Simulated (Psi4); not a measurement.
# CdClF (SMILES [F][Cd][Cl]) at HF/def2-QZVPP (density fitting, core potential, sweep point 6)

What is the vertical singlet–triplet gap of CdClF at HF/def2-QZVPP (density fitting, core potential, sweep point 6)? 

The results are computed with Psi4 1.11.

## (1) The structure to begin with

CdClF has 3 atoms, charge 0, and is taken as a singlet. As SMILES, `[F][Cd][Cl]`. The shape is that of a PBE0-D4/def2-TZVP optimisation.

Bond lengths: F1–Cd2 1.929 Å, Cd2–Cl3 2.252 Å. Angles: F1–Cd2–Cl3 180.0°.

## (2) The energy at HF/def2-QZVPP (density fitting, core potential, sweep point 6)

File job.in:

```
memory 1.6 GB

molecule mol {
  F     -0.475000     1.959600    -0.054300
  Cd    -0.028500     0.083200    -0.007000
  Cl     0.492600    -2.107400     0.048100
  units angstrom
  symmetry c1
}

set {
  basis    def2-QZVPP
  puream   true
  scf_type df
}

energy_value, wavefunction = energy('hf', return_wfn=True)
```

Launch:

```bash
$ psi4 job.in job.out -n 1
```

job.out:

```text
[...]
    !!!  WARNING: ECP capability is in beta. Please check occupations closely.  !!!
[...]
  Running in c1 symmetry.
[...]
  Nuclear repulsion =  148.609892835739231
[...]
  Multiplicity = 1
[...]
  Nalpha       = 23
  Nbeta        = 23
[...]
    Number of basis functions: 215
[...]
   @DF-RHF iter   1:  -725.82237024212600   -1.11195e+00   2.66475e-03 ADIIS/DIIS
[...]
   @DF-RHF iter   8:  -725.95242104413978   -4.31820e-07   8.10458e-07 DIIS
[...]
    Orbital Energies [Eh]
    ---------------------
    Doubly Occupied:
       1A   -104.816862     2A    -26.207982     3A    -10.542261
       4A     -8.009080     5A     -8.007991     6A     -8.007991
       7A     -4.888385     8A     -3.258946     9A     -3.258946
      10A     -3.254675    11A     -1.476325    12A     -1.066482
      13A     -0.814410    14A     -0.814410    15A     -0.811714
      16A     -0.811714    17A     -0.811520    18A     -0.564013
      19A     -0.564013    20A     -0.561442    21A     -0.490070
      22A     -0.454246    23A     -0.454246
[...]
  @DF-RHF Final Energy:  -725.95242104413978
   => Energetics <=
    Nuclear Repulsion Energy =            148.6098928357392310
    One-Electron Energy =               -1369.2293354436033042
    Two-Electron Energy =                 494.6670215637244041
    Total Energy =                       -725.9524210441397827
[...]
 Multipole Moments:
 ------------------------------------------------------------------------------------
     Multipole            Electronic (a.u.)      Nuclear  (a.u.)        Total (a.u.)
 ------------------------------------------------------------------------------------
 L = 1.  Multiply by 2.5417464519 to convert [e a0] to [Debye]
 Dipole X            :          0.0024034           -0.0022592            0.0001442
 Dipole Y            :         -0.0017794            0.0016727           -0.0001067
 Dipole Z            :         17.5659620          -17.7403066           -0.1743446
 Magnitude           :                                                    0.1743446
[...]
```

It took 5.4 s on 1 thread of AMD EPYC 7B13 (Zen 3), shared host; peak memory 0.41 GiB.

## (3) The triplet, same level

File cdclf.inp:

```
memory 1600 MB

molecule {
  0 3
  F     -0.475000     1.959600    -0.054300
  Cd    -0.028500     0.083200    -0.007000
  Cl     0.492600    -2.107400     0.048100
  symmetry c1
}

set basis def2-QZVPP
set reference uhf
set puream true
set scf_type df
set maxiter 150

e_tot, wfn = energy("hf", return_wfn=True)
```

Launch:

```bash
$ psi4 cdclf.inp cdclf.out -n 1
```

cdclf.out:

```text
[...]
    !!!  WARNING: ECP capability is in beta. Please check occupations closely.  !!!
[...]
  Running in c1 symmetry.
[...]
  Nuclear repulsion =  148.609892835739231
[...]
  Multiplicity = 3
[...]
  Nalpha       = 24
  Nbeta        = 22
[...]
    Number of basis functions: 215
[...]
   @DF-UHF iter   1:  -725.62535290580479   -9.14933e-01   2.69108e-03 DIIS/ADIIS
[...]
   @DF-UHF iter  10:  -725.75802378867570   -2.54006e-07   7.99116e-07 DIIS
[...]
   @S^2 Observed:                2.013946347E+00
[...]
    Orbital Energies [Eh]
    ---------------------
    Alpha Occupied:
       1A   -104.974202     2A    -26.151751     3A    -10.700347
       4A     -8.184072     5A     -8.163126     6A     -8.159729
       7A     -4.851373     8A     -3.219461     9A     -3.219143
      10A     -3.217909    11A     -1.433138    12A     -1.248213
      13A     -0.811062    14A     -0.783578    15A     -0.778441
      16A     -0.769938    17A     -0.769936    18A     -0.662547
      19A     -0.613401    20A     -0.587623    21A     -0.537334
      22A     -0.509716    23A     -0.508969    24A     -0.206841
    Alpha Virtual:
      25A      0.027782    26A      0.033308    27A      0.076429
[...]
  @DF-UHF Final Energy:  -725.75802378867570
   => Energetics <=
    Nuclear Repulsion Energy =            148.6098928357392310
    One-Electron Energy =               -1367.9519914544330277
    Two-Electron Energy =                 493.5840748300181531
    Total Energy =                       -725.7580237886757004
  UHF NO Occupations:
  HONO-2 :   22  A 1.9954818
  HONO-1 :   23  A 1.0000000
[...]
 Multipole Moments:
 ------------------------------------------------------------------------------------
     Multipole            Electronic (a.u.)      Nuclear  (a.u.)        Total (a.u.)
 ------------------------------------------------------------------------------------
 L = 1.  Multiply by 2.5417464519 to convert [e a0] to [Debye]
 Dipole X            :         -0.0004642           -0.0022592           -0.0027234
 Dipole Y            :         -0.0014652            0.0016727            0.0002075
 Dipole Z            :         15.2071178          -17.7403066           -2.5331888
 Magnitude           :                                                    2.5331903
[...]
```

It took 6.6 s on 1 thread of AMD EPYC 7B13 (Zen 3), shared host; peak memory 0.41 GiB.

## (4) Results

At HF/def2-QZVPP (density fitting, core potential, sweep point 6):

| quantity | value |
| --- | --- |
| singlet: total energy | -725.95242 Eh |
| singlet: dipole moment | 0.44 D |
| singlet: HOMO energy | -12.36 eV |
| singlet: LUMO energy | 0.46 eV |
| singlet: HOMO–LUMO gap | 12.82 eV |
| triplet: total energy | -725.75802 Eh |
| triplet: dipole moment | 6.44 D |
| triplet: HOMO energy (highest over α and β) | -5.63 eV |
| triplet: LUMO energy (lowest over α and β) | -3.20 eV |
| triplet: ⟨S²⟩ | 2.014 |
| vertical energy of the triplet above the singlet | 5.290 eV |

**Reading.** At this shape the triplet lies 5.29 eV (122 kcal/mol) above the singlet.
